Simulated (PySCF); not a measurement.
# CuN₅H₁₅ (+2): ligand-field states

Wanted: ligand-field states for CuN₅H₁₅ (+2).

Computed with PySCF 2.14.0 and routines of our own; the level stands in each step. Atoms count from 0.

## (1) The system as given

21 atoms, charge 2, states of the metal's open shell are computed; geometry from: model start, shaken.

## (2) Geometry optimisation at PBE0-D3(BJ)/def2-SVP

What the job is given:

```
{"job": {"xc": "PBE0", "basis": "def2-SVP", "d3": "d3bj", "grid": 1, "maxiter": 45, "solvent": "water", "kind": "geom"}, "charge": 2, "metal": "Cu", "open_shell": "d9"}
Cu     0.000020     0.004480    -0.004110
N     -0.013360    -0.006820     2.085130
H      0.943260     0.020100     2.482950
H     -0.480490     0.823450     2.495690
H     -0.469600    -0.830060     2.489900
N      0.010430    -0.020160    -2.106860
H     -0.970880    -0.019340    -2.517960
H      0.467650     0.797090    -2.486270
H      0.473530    -0.818910    -2.528090
N      2.091920    -0.000730     0.001700
H      2.467380     0.935190    -0.014680
H      2.478200    -0.455270     0.803990
H      2.489850    -0.457910    -0.824860
N     -1.051680     1.820310     0.000960
H     -1.263540     2.157840     0.962740
H     -0.561610     2.577640    -0.469390
H     -1.961560     1.778650    -0.459750
N     -1.067990    -1.817540     0.008650
H     -1.248000    -2.146450     0.941360
H     -1.941930    -1.727070    -0.481310
H     -0.535350    -2.571700    -0.469270
```

Started as:

```bash
$ OMP_NUM_THREADS=1 python lf_run.py task.json out
```

This one command runs all jobs of the session in turn.

Output:

```text
step   0  E = -1922.16850365  max force = 0.037229
step   1  E = -1922.17356835  max force = 0.002513
step   2  E = -1922.17407705  max force = 0.002343
step   3  E = -1922.17426572  max force = 0.001570
step   4  E = -1922.17430400  max force = 0.000515
step   5  E = -1922.17432560  max force = 0.000450
step   6  E = -1922.17433351  max force = 0.000542
step   7  E = -1922.17434408  max force = 0.000360
optimisation converged
```

Run time: 6.9 min. Hardware: 1 thread of Arm Neoverse V2, shared host; peak memory 1.7 GiB.

Relaxation path:

```
step  energy from step 0 (eV)  largest force component (eV/Å)
   0                   0.0000                          1.9144
   1                  -0.1378                          0.1292
   2                  -0.1517                          0.1205
   3                  -0.1568                          0.0807
   4                  -0.1578                          0.0265
   5                  -0.1584                          0.0231
   6                  -0.1586                          0.0279
   7                  -0.1589                          0.0185
```

Distances of close pairs at the start and the end, largest changes first:

```
   bond  before (Å)  after (Å)  change (Å)
 Cu0–N5       2.103      2.043      -0.060
 Cu0–N1       2.089      2.044      -0.045
  N5–H6       1.064      1.021      -0.043
 Cu0–N9       2.092      2.127      +0.035
Cu0–N13       2.098      2.126      +0.028
 N9–H11       1.000      1.021      +0.021
N13–H14       1.041      1.020      -0.021
N17–H20       1.040      1.021      -0.019
```

The end geometry stands in the next job.

```
                         at the end point                value
  point group (found at 0.08 Å tolerance)                   C1
rotational constants (GHz, main isotopes)  1.970, 1.777, 1.766
                                     ⟨S²⟩                0.752
```

## (3) Ligand-field states: state-averaged CASSCF in water

What the job is given:

```
{"job": {"kind": "lf", "basis": {"metal": "x2c-TZVPall", "ligand": "x2c-SVPall"}, "nevpt": true, "solvent": "water"}, "charge": 2, "metal": "Cu", "open_shell": "d9"}
Cu     0.000000     0.000000     0.000000
N      0.010424     0.011070     2.044065
H      0.953501     0.047873     2.433788
H     -0.488105     0.811913     2.434171
H     -0.430069    -0.819165     2.442548
N     -0.009841     0.009781    -2.043176
H     -0.957013     0.004812    -2.425351
H      0.456460     0.834367    -2.425386
H      0.466604    -0.804756    -2.434349
N      2.126468    -0.004455    -0.054693
H      2.493023     0.948661    -0.035650
H      2.566205    -0.493630     0.725834
H      2.499870    -0.433063    -0.902490
N     -1.052018     1.845864    -0.074971
H     -1.291721     2.269938     0.821686
H     -0.514874     2.548753    -0.585167
H     -1.932536     1.743343    -0.582162
N     -1.047406    -1.846821    -0.076463
H     -1.285582    -2.267812     0.822082
H     -1.927270    -1.746166    -0.584871
H     -0.508649    -2.550309    -0.583918
```

Level: state-averaged CASSCF of the metal d shell, SC-NEVPT2 on the averaged canonical orbitals, state-interaction spin-orbit coupling.

Output:

```text
basis functions 193, electrons 77, active (9e, 5o)
stage 1: DIIS on the effective Fock matrix, level shift 0.30
cycle   1  E = -1933.6012330053  dE = -1.934e+03  max|g| = 7.267e-01
cycle   2  E = -1933.8747568754  dE = -2.735e-01  max|g| = 5.788e-01
cycle   3  E = -1933.8808932265  dE = -6.136e-03  max|g| = 4.584e-01
cycle   4  E = -1933.9872586235  dE = -1.064e-01  max|g| = 2.011e-02
cycle   5  E = -1933.9604471995  dE =  2.681e-02  max|g| = 7.524e-02
cycle   6  E = -1933.9234380593  dE =  3.701e-02  max|g| = 1.084e-01
cycle   7  E = -1933.8716769805  dE =  5.176e-02  max|g| = 1.729e-01
cycle   8  E = -1933.9148316250  dE = -4.315e-02  max|g| = 1.074e-01
cycle   9  E = -1933.9491194886  dE = -3.429e-02  max|g| = 7.782e-02
cycle  10  E = -1933.9603087325  dE = -1.119e-02  max|g| = 8.075e-02
cycle  11  E = -1933.9387310608  dE =  2.158e-02  max|g| = 7.083e-02
cycle  12  E = -1933.9067844055  dE =  3.195e-02  max|g| = 8.095e-02
cycle  13  E = -1933.8732721983  dE =  3.351e-02  max|g| = 1.329e-01
cycle  14  E = -1933.8586720024  dE =  1.460e-02  max|g| = 1.523e-01
cycle  15  E = -1933.8247136345  dE =  3.396e-02  max|g| = 1.561e-01
stage 2: quasi-Newton rotations from the point of smallest gradient
cycle  17  E = -1933.9920874159  dE = -4.829e-03  max|g| = 5.894e-03
cycle  18  E = -1933.9923031729  dE = -2.158e-04  max|g| = 4.698e-03
cycle  19  E = -1933.9923207807  dE = -1.761e-05  max|g| = 3.331e-03
cycle  20  E = -1933.9923255286  dE = -4.748e-06  max|g| = 5.419e-04
cycle  21  E = -1933.9923260093  dE = -4.807e-07  max|g| = 1.322e-04
cycle  22  E = -1933.9923260803  dE = -7.100e-08  max|g| = 3.332e-05
cycle  23  E = -1933.9923260855  dE = -5.273e-09  max|g| = 1.191e-05
cycle  24  E = -1933.9923260859  dE = -4.040e-10  max|g| = 3.232e-06
converged average energy = -1933.9923260859

 mult deg   label        CASSCF/cm-1   NEVPT2/cm-1
   2   1   2D                  0.0           0.0
   2   1   2D               7419.8       10469.4
   2   1   2D               7522.3       10618.8
   2   1   2D               8996.8       13100.5
   2   1   2D               9049.8       13158.3

spin-orbit levels / cm-1
      0.00  x2  2D 0.99
   9816.03  x2  2D 0.55 2D 0.45
  11049.70  x2  2D 0.46 2D 0.36 2D 0.09
  13169.11  x2  2D 0.47 2D 0.36 2D 0.09
  13671.23  x2  2D 0.55 2D 0.44
```

It took 18 s on 1 thread of Arm Neoverse V2, shared host; peak memory 0.93 GiB.

In short:

```
             quantity     value
spin-orbit constant ζ  802 cm⁻¹
```

Powder susceptibility:

```
T (K)  χT (cm³ K/mol)  μ(eff)
    2           0.461    1.92
    5           0.461    1.92
   10           0.461    1.92
   20           0.462    1.92
   30           0.463    1.92
   50           0.464    1.93
   75           0.466    1.93
  100           0.467    1.93
  150           0.471    1.94
  200           0.474    1.95
  250           0.477    1.95
  300           0.481    1.96
```

The fields below are evaluated on a grid from the run's orbitals.

The spin density lies nearest to Cu0 93 %.

## (4) Ligand-field states: state-averaged CASSCF (basis x2c-TZVPall) in water

Settings changed since step 3:

```diff
@@ -1,2 +1,2 @@
-{"job": {"kind": "lf", "basis": {"metal": "x2c-TZVPall", "ligand": "x2c-SVPall"}, "nevpt": true, "solvent": "water"}, "charge": 2, "metal": "Cu", "open_shell": "d9"}
+{"job": {"kind": "lf", "basis": "x2c-TZVPall", "nevpt": true, "solvent": "water"}, "charge": 2, "metal": "Cu", "open_shell": "d9"}
 Cu     0.000000     0.000000     0.000000
```

With the program's defaults for keys left out, this is: state-averaged CASSCF of the metal d shell, SC-NEVPT2 on the averaged canonical orbitals, state-interaction spin-orbit coupling.

Output:

```text
basis functions 293, electrons 77, active (9e, 5o)
stage 1: DIIS on the effective Fock matrix, level shift 0.30
cycle   1  E = -1933.9009755250  dE = -1.934e+03  max|g| = 6.251e-01
cycle   2  E = -1934.1894112425  dE = -2.884e-01  max|g| = 5.544e-01
cycle   3  E = -1934.1935399181  dE = -4.129e-03  max|g| = 4.616e-01
cycle   4  E = -1934.3069013725  dE = -1.134e-01  max|g| = 2.170e-02
cycle   5  E = -1934.2849272794  dE =  2.197e-02  max|g| = 6.834e-02
cycle   6  E = -1934.2571242796  dE =  2.780e-02  max|g| = 8.518e-02
cycle   7  E = -1934.2223568672  dE =  3.477e-02  max|g| = 1.073e-01
cycle   8  E = -1934.2577563161  dE = -3.540e-02  max|g| = 6.387e-02
cycle   9  E = -1934.2943145157  dE = -3.656e-02  max|g| = 4.005e-02
cycle  10  E = -1934.2923921460  dE =  1.922e-03  max|g| = 6.342e-02
cycle  11  E = -1934.2608979057  dE =  3.149e-02  max|g| = 9.358e-02
cycle  12  E = -1934.1892366581  dE =  7.166e-02  max|g| = 1.249e-01
cycle  13  E = -1934.1162586409  dE =  7.298e-02  max|g| = 1.923e-01
cycle  14  E = -1934.0524736618  dE =  6.378e-02  max|g| = 2.828e-01
cycle  15  E = -1934.0185556748  dE =  3.392e-02  max|g| = 2.903e-01
stage 2: quasi-Newton rotations from the point of smallest gradient
cycle  17  E = -1934.3113513478  dE = -4.450e-03  max|g| = 5.843e-03
cycle  18  E = -1934.3115650520  dE = -2.137e-04  max|g| = 6.952e-03
cycle  19  E = -1934.3115929321  dE = -2.788e-05  max|g| = 3.856e-03
cycle  20  E = -1934.3115998281  dE = -6.896e-06  max|g| = 3.039e-04
cycle  21  E = -1934.3116003522  dE = -5.240e-07  max|g| = 1.315e-04
cycle  22  E = -1934.3116004270  dE = -7.481e-08  max|g| = 3.751e-05
cycle  23  E = -1934.3116004333  dE = -6.340e-09  max|g| = 1.184e-05
cycle  24  E = -1934.3116004337  dE = -4.325e-10  max|g| = 4.284e-06
converged average energy = -1934.3116004337

 mult deg   label        CASSCF/cm-1   NEVPT2/cm-1
   2   1   2D                  0.0           0.0
   2   1   2D               7352.7       10262.2
   2   1   2D               7452.6       10407.2
   2   1   2D               8863.2       12811.1
   2   1   2D               8913.4       12865.3

spin-orbit levels / cm-1
      0.00  x2  2D 0.99
   9608.40  x2  2D 0.55 2D 0.45
  10826.78  x2  2D 0.46 2D 0.36 2D 0.09
  12894.44  x2  2D 0.46 2D 0.36 2D 0.10
  13382.97  x2  2D 0.55 2D 0.45
```

Wall time 41 s (1 thread of Arm Neoverse V2, shared host); peak memory 1.2 GiB.

In short:

```
             quantity     value
spin-orbit constant ζ  802 cm⁻¹
```

Powder susceptibility:

```
T (K)  χT (cm³ K/mol)  μ(eff)
    2           0.463    1.92
   20           0.464    1.93
  100           0.469    1.94
  300           0.483    1.97
```

## (5) Ligand field across the series

From the NEVPT2 states (cm⁻¹; the spread is that of the fitted one-electron ligand-field levels):

```
step            setting  ground state   next state  orbital spread    ζ  μ(eff), 300 K
   3           as given            2D  2D at 10469           13158  802           1.96
   4  basis x2c-TZVPall            2D  2D at 10262           12865  802           1.97
```

## (6) Summary of results

| quantity | value |
| --- | --- |
| point group | C1 |
| rotational constants (main isotopes) | 1.97, 1.78, 1.77 GHz |
| spin-orbit constant ζ (step 3, state-averaged CASSCF in water) | 802 cm⁻¹ |
| ground multiplicity, μ(eff) at 300 K (step 3, 5 donors at 2.04 to 2.13 Å) | 2, 1.96 μB |
| ground multiplicity, μ(eff) at 300 K (step 4, 5 donors at 2.04 to 2.13 Å) | 2, 1.97 μB |

Relaxing lowered the energy by 0.159 eV in 7 steps; the close pair that moved most is Cu0–N5, from 2.103 to 2.043 Å. No frequency check was run at this level, so the end point may be a saddle. In step 3, χT goes from 0.46 at 2 K to 0.48 cm³ K/mol at 300 K: nearly flat, so one level governs the whole range.
